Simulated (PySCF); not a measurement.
# C6H10NSi radical: open-shell or spin-flip excitations

What do calculations give for the open-shell or spin-flip excitations of C6H10NSi radical (`C[Si](C)n1cccc1`)?

Computed with PySCF 2.14.0 and routines of our own; the level stands in each step. Atoms count from 0.

## (1) The system as given

18 atoms, charge 0, multiplicity 2; geometry from: GFN2-xTB.

## (2) Open-shell or spin-flip excitations: unrestricted TDDFT M06-2X/def2-SVP

The job: settings as JSON, then the geometry in Å.

```
{"job": {"kind": "uabs", "xc": "M06-2X", "basis": "def2-SVP", "nstates": 10, "tda": false}, "charge": 0, "multiplicity": 2}
C     -1.857256     1.510782    -0.653715
Si    -1.170333    -0.266533    -0.614504
C     -1.976213    -1.330196     0.742185
N      0.553528    -0.158881    -0.275216
C      1.278879    -0.940143     0.584447
C      2.592759    -0.588509     0.521234
C      2.694360     0.452276    -0.432276
C      1.436630     0.682686    -0.899115
H     -1.456443     2.085195    -1.482686
H     -1.604083     2.036015     0.266455
H     -2.938555     1.504674    -0.749585
H     -3.055698    -1.334473     0.629230
H     -1.638474    -2.361107     0.707976
H     -1.745383    -0.932627     1.729302
H      0.796876    -1.684467     1.185990
H      3.397484    -1.014361     1.088386
H      3.591564     0.960146    -0.728520
H      1.091598     1.385838    -1.631245
```

Method: unrestricted TDDFT M06-2X/def2-SVP, vertical, gas phase, core orbitals frozen in the response.

Run with:

```console
$ OMP_NUM_THREADS=1 python excited_run.py task.json out
```

The driver reads the jobs from task.json and runs them one after another.

The log of the run:

```text
coarse grid: 67336 points
cycle   1  E = -578.3769258011  dE =  1.515e+00  |g| = 2.810e-01  |ddm| = 3.220e+00
cycle   2  E = -578.3948193794  dE = -1.789e-02  |g| = 2.463e-01  |ddm| = 6.039e-01
cycle   3  E = -578.4261981096  dE = -3.138e-02  |g| = 6.303e-02  |ddm| = 3.099e-01
cycle   4  E = -578.4280449188  dE = -1.847e-03  |g| = 3.277e-02  |ddm| = 9.592e-02
cycle   5  E = -578.4286159612  dE = -5.710e-04  |g| = 4.187e-03  |ddm| = 3.588e-02
cycle   6  E = -578.4286419773  dE = -2.602e-05  |g| = 2.653e-03  |ddm| = 1.190e-02
cycle   7  E = -578.4286478466  dE = -5.869e-06  |g| = 9.025e-04  |ddm| = 5.098e-03
final grid: 143888 points
cycle   8  E = -578.4282186240  dE = -5.342e-06  |g| = 1.329e-03  |ddm| = 8.353e-03
cycle   9  E = -578.4282188826  dE = -2.586e-07  |g| = 1.285e-03  |ddm| = 2.612e-03
cycle  10  E = -578.4282196863  dE = -8.038e-07  |g| = 1.316e-04  |ddm| = 1.215e-03
cycle  11  E = -578.4282197045  dE = -1.821e-08  |g| = 7.914e-05  |ddm| = 3.723e-04
cycle  12  E = -578.4282197105  dE = -5.929e-09  |g| = 2.048e-05  |ddm| = 1.846e-04
cycle  13  E = -578.4282197111  dE = -5.984e-10  |g| = 8.570e-06  |ddm| = 6.102e-05
converged SCF energy = -578.4282197111

Static polarisability (au): isotropic 90.730, principal 59.926 95.525 116.739

<S^2> of the reference = 0.7520 (exact 0.7500)

Excitations
state   eV       nm        f      <S^2>   main configurations
  1   3.4111    363.5   0.00019   0.941   Hb->Lb 0.94
  2   4.5986    269.6   0.05282   0.917   H-1b->Lb 0.89
  3   4.8473    255.8   0.00173   2.595   H-1a->La 0.36, Hb->L+1b 0.29, Hb->L+2b 0.09
  4   5.1830    239.2   0.11236   0.874   Ha->La 0.54, Ha->L+3a 0.14, Ha->L+1a 0.12
  5   5.2808    234.8   0.04071   0.794   H-2b->Lb 0.87
  6   5.4247    228.6   0.02906   1.097   Ha->L+1a 0.54, Ha->La 0.21
  7   5.7195    216.8   0.03895   1.106   Ha->L+3a 0.57, Ha->L+1a 0.15
  8   6.0624    204.5   0.00290   1.876   H-1a->L+4a 0.19, Ha->L+2a 0.18, Hb->L+5b 0.16, Ha->La 0.10
  9   6.2413    198.7   0.00282   1.479   Ha->L+2a 0.54, H-1a->L+4a 0.15, Hb->L+5b 0.11
 10   6.6538    186.3   0.01700   0.886   H-3b->Lb 0.87
```

Wall time 2.4 min (1 thread of Arm Neoverse V1, shared host); peak memory 0.84 GiB.

Key values:

```tsv
quantity	value
⟨S²⟩	0.752
```

Löwdin spin populations:

C0 0.04; Si1 0.82; C2 0.03; N3 0.03; C4 0.01; C5 0.02; C6 0.01; C7 0.01; H8 0.00; H9 0.02; H10 0.00; H11 0.00; H12 0.00; H13 0.02; H14 0.00; H15 0.00; H16 0.00; H17 0.00

The fields below are evaluated on a grid from the run's orbitals.

ELF in a plane through or near 11 of the atoms.

Values, 10 rows by 14 columns:
```
0.00 0.00 0.00 0.00 0.00 0.00 0.00 0.00 0.00 0.00 0.00 0.00 0.00 0.00
0.00 0.00 0.00 0.00 0.00 0.00 0.00 0.00 0.00 0.00 0.00 0.00 0.00 0.00
0.00 0.00 0.01 0.04 0.00 0.16 0.95 0.01 0.51 0.43 0.06 0.03 0.00 0.00
0.00 0.00 0.81 0.94 0.23 0.55 1.00 0.07 0.51 0.36 0.94 0.95 0.00 0.00
0.00 0.00 0.16 0.72 0.27 0.60 0.73 0.19 0.76 0.72 0.83 0.82 0.00 0.00
0.00 0.00 0.10 0.53 0.47 0.21 0.45 0.87 0.09 0.38 0.02 0.00 0.00 0.00
0.00 0.03 0.99 1.00 0.54 0.42 0.51 0.03 0.73 0.33 0.99 0.98 0.00 0.00
0.00 0.00 0.55 0.41 0.02 0.68 0.89 0.02 0.98 0.80 0.87 0.84 0.00 0.00
0.00 0.00 0.00 0.00 0.00 0.02 0.02 0.01 0.92 0.52 0.02 0.00 0.00 0.00
0.00 0.00 0.00 0.00 0.00 0.00 0.00 0.00 0.00 0.00 0.00 0.00 0.00 0.00
```
The map spans 12.4 Å across and 10.3 Å up, centred on the molecule. Atoms in the plane (x, y in Å): C0 (1.9, -1.6), C2 (2.0, 1.5), N3 (-0.6, 0.0), C4 (-1.3, 1.1), C5 (-2.6, 0.8), C6 (-2.7, -0.6), H8 (1.5, -2.5), H10 (2.9, -1.7), H11 (3.0, 1.5), H14 (-0.8, 2.1), H16 (-3.6, -1.2).

log10 of the density (e/Å³) in the same plane.

Values, 10 rows by 14 columns:
```
-4.0 -4.0 -4.0 -4.0 -4.0 -4.0 -4.0 -4.0 -4.0 -4.0 -4.0 -4.0 -4.0 -4.0
-4.0 -4.0 -4.0 -4.0 -4.0 -3.8 -3.6 -3.7 -3.2 -3.1 -3.6 -4.0 -4.0 -4.0
-4.0 -4.0 -3.1 -2.6 -2.5 -1.9 -1.4 -2.0 -1.3 -1.1 -1.8 -2.6 -4.0 -4.0
-4.0 -3.5 -1.8 -0.8 -0.9 -0.4  0.1 -1.3 -0.5  0.2 -0.3 -1.4 -3.3 -4.0
-4.0 -3.4 -1.6 -0.3  0.8  0.3  0.1 -0.7 -0.4 -0.1 -0.6 -1.6 -3.4 -4.0
-4.0 -3.2 -1.6 -0.3  0.3 -0.3  0.6 -0.1 -0.2 -0.7 -1.6 -2.5 -3.9 -4.0
-4.0 -2.9 -1.0  0.1 -0.2  0.1 -0.4 -1.2 -0.2  0.3  0.0 -1.4 -3.3 -4.0
-4.0 -3.6 -2.2 -1.7 -1.8 -0.9 -0.9 -1.6 -0.1 -0.1 -0.7 -1.8 -3.6 -4.0
-4.0 -4.0 -4.0 -3.9 -3.5 -2.8 -2.7 -2.6 -1.6 -1.7 -2.5 -3.4 -4.0 -4.0
-4.0 -4.0 -4.0 -4.0 -4.0 -4.0 -4.0 -4.0 -3.5 -3.6 -4.0 -4.0 -4.0 -4.0
```
The map spans 12.4 Å across and 10.3 Å up, centred on the molecule. Atoms in the plane (x, y in Å): C0 (1.9, -1.6), C2 (2.0, 1.5), N3 (-0.6, 0.0), C4 (-1.3, 1.1), C5 (-2.6, 0.8), C6 (-2.7, -0.6), H8 (1.5, -2.5), H10 (2.9, -1.7), H11 (3.0, 1.5), H14 (-0.8, 2.1), H16 (-3.6, -1.2).

On the surface of density 0.002 e/bohr³ the electrostatic potential runs from -1.13 V near C6 to 0.89 V near H11.

The spin density lies nearest to Si1 72 %.

## (3) Open-shell or spin-flip excitations: unrestricted TDA M06-2X/def2-SVP

Settings changed since step 2:

```diff
@@ -1,2 +1,2 @@
-{"job": {"kind": "uabs", "xc": "M06-2X", "basis": "def2-SVP", "nstates": 10, "tda": false}, "charge": 0, "multiplicity": 2}
+{"job": {"kind": "uabs", "xc": "M06-2X", "basis": "def2-SVP", "nstates": 15, "tda": true, "scf": {"guess": "1e", "max_cycle": 59}}, "charge": 0, "multiplicity": 2}
 C     -1.857256     1.510782    -0.653715
```

With the program's defaults for keys left out, this is: unrestricted TDA M06-2X/def2-SVP, vertical, gas phase, core orbitals frozen in the response.

The log of the run:

```text
final grid: 143888 points
cycle   1  E = -373.7679351458  dE =  6.306e+01  |g| = 1.048e+01  |ddm| = 6.162e+01
cycle   2  E = -374.7935280913  dE = -1.026e+00  |g| = 1.041e+01  |ddm| = 6.428e+01
cycle   3  E = -511.4781900174  dE = -1.367e+02  |g| = 7.417e+00  |ddm| = 3.215e+01
cycle   4  E = -491.1150627285  dE =  2.036e+01  |g| = 8.726e+00  |ddm| = 4.620e+01
cycle   5  E = -575.6173926110  dE = -8.450e+01  |g| = 2.130e+00  |ddm| = 4.287e+01
cycle   6  E = -577.2381644089  dE = -1.621e+00  |g| = 1.493e+00  |ddm| = 3.810e+00
cycle   7  E = -578.3427637315  dE = -1.105e+00  |g| = 4.037e-01  |ddm| = 1.988e+00
cycle   8  E = -578.4200385184  dE = -7.727e-02  |g| = 1.188e-01  |ddm| = 4.728e-01
cycle   9  E = -578.4272892718  dE = -7.251e-03  |g| = 3.387e-02  |ddm| = 1.432e-01
cycle  10  E = -578.4281136439  dE = -8.244e-04  |g| = 8.030e-03  |ddm| = 5.281e-02
cycle  11  E = -578.4281888177  dE = -7.517e-05  |g| = 5.217e-03  |ddm| = 2.058e-02
cycle  12  E = -578.4282155572  dE = -2.674e-05  |g| = 1.717e-03  |ddm| = 1.192e-02
cycle  13  E = -578.4282190582  dE = -3.501e-06  |g| = 5.023e-04  |ddm| = 3.779e-03
cycle  14  E = -578.4282195735  dE = -5.153e-07  |g| = 2.693e-04  |ddm| = 1.507e-03
cycle  15  E = -578.4282196727  dE = -9.916e-08  |g| = 1.264e-04  |ddm| = 5.885e-04
cycle  16  E = -578.4282197053  dE = -3.255e-08  |g| = 4.405e-05  |ddm| = 3.925e-04
cycle  17  E = -578.4282197097  dE = -4.397e-09  |g| = 2.517e-05  |ddm| = 1.472e-04
cycle  18  E = -578.4282197107  dE = -1.057e-09  |g| = 1.392e-05  |ddm| = 6.509e-05
cycle  19  E = -578.4282197110  dE = -2.939e-10  |g| = 8.106e-06  |ddm| = 3.267e-05
converged SCF energy = -578.4282197110

Static polarisability (au): isotropic 90.730, principal 59.926 95.525 116.739

<S^2> of the reference = 0.7520 (exact 0.7500)

Excitations
state   eV       nm        f      <S^2>   main configurations
  1   3.4454    359.9   0.00026   0.909   Hb->Lb 0.95
  2   4.6673    265.6   0.05879   0.923   H-1b->Lb 0.88
  3   4.9669    249.6   0.00187   2.625   H-1a->La 0.36, Hb->L+1b 0.31, Hb->L+2b 0.09
  4   5.2334    236.9   0.12588   0.862   Ha->La 0.51, Ha->L+3a 0.14, Ha->L+1a 0.13
  5   5.3289    232.7   0.04633   0.793   H-2b->Lb 0.85
  6   5.4835    226.1   0.03802   1.077   Ha->L+1a 0.53, Ha->La 0.23
  7   5.7713    214.8   0.04490   1.113   Ha->L+3a 0.57, Ha->L+1a 0.15
  8   6.0985    203.3   0.00233   1.741   Ha->L+2a 0.25, H-1a->L+4a 0.16, Hb->L+5b 0.13, Ha->La 0.10
  9   6.2831    197.3   0.00441   1.574   Ha->L+2a 0.49, H-1a->L+4a 0.18, Hb->L+5b 0.12
 10   6.6979    185.1   0.01644   0.877   H-3b->Lb 0.88
 11   6.8447    181.1   0.01302   1.980   H-1b->L+1b 0.28, Hb->L+5b 0.12, H-2a->La 0.10
 12   6.9383    178.7   0.00532   1.667   Ha->L+4a 0.44, Hb->L+1b 0.12, H-2a->L+4a 0.11, H-1b->L+5b 0.11
 13   7.0310    176.3   0.00284   1.890   H-1a->L+2a 0.48, H-1a->L+1a 0.30, H-1a->L+3a 0.13
 14   7.1338    173.8   0.08869   1.377   H-1a->La 0.30, Hb->L+1b 0.27, Hb->L+4b 0.10, H-1b->L+5b 0.08
 15   7.2499    171.0   0.00970   1.226   H-1a->L+3a 0.39, H-1a->L+1a 0.24, H-2a->La 0.09
```

Run time: 2.2 min. Hardware: 1 thread of Arm Neoverse V1, shared host; peak memory 0.84 GiB.

Despite a poor start guess, the SCF converged in 19 cycles.

In short:

```tsv
quantity	value
⟨S²⟩	0.752
```

## (4) Results

```
                                                                            quantity                               value
lowest and brightest state of pure spin (step 2, unrestricted TDDFT M06-2X/def2-SVP)         3.41 eV; 5.18 eV, f = 0.112
                                                                   surface potential  -1.13 V near C6 to 0.89 V near H11
  lowest and brightest state of pure spin (step 3, unrestricted TDA M06-2X/def2-SVP)         3.45 eV; 5.23 eV, f = 0.126
```

**Reading.** States whose ⟨S²⟩ lies well above the reference's are mixtures of spin states, an artefact of the unrestricted response, and are left out of the summary. The lowest state of pure spin runs from 3.41 to 3.45 eV over the runs.
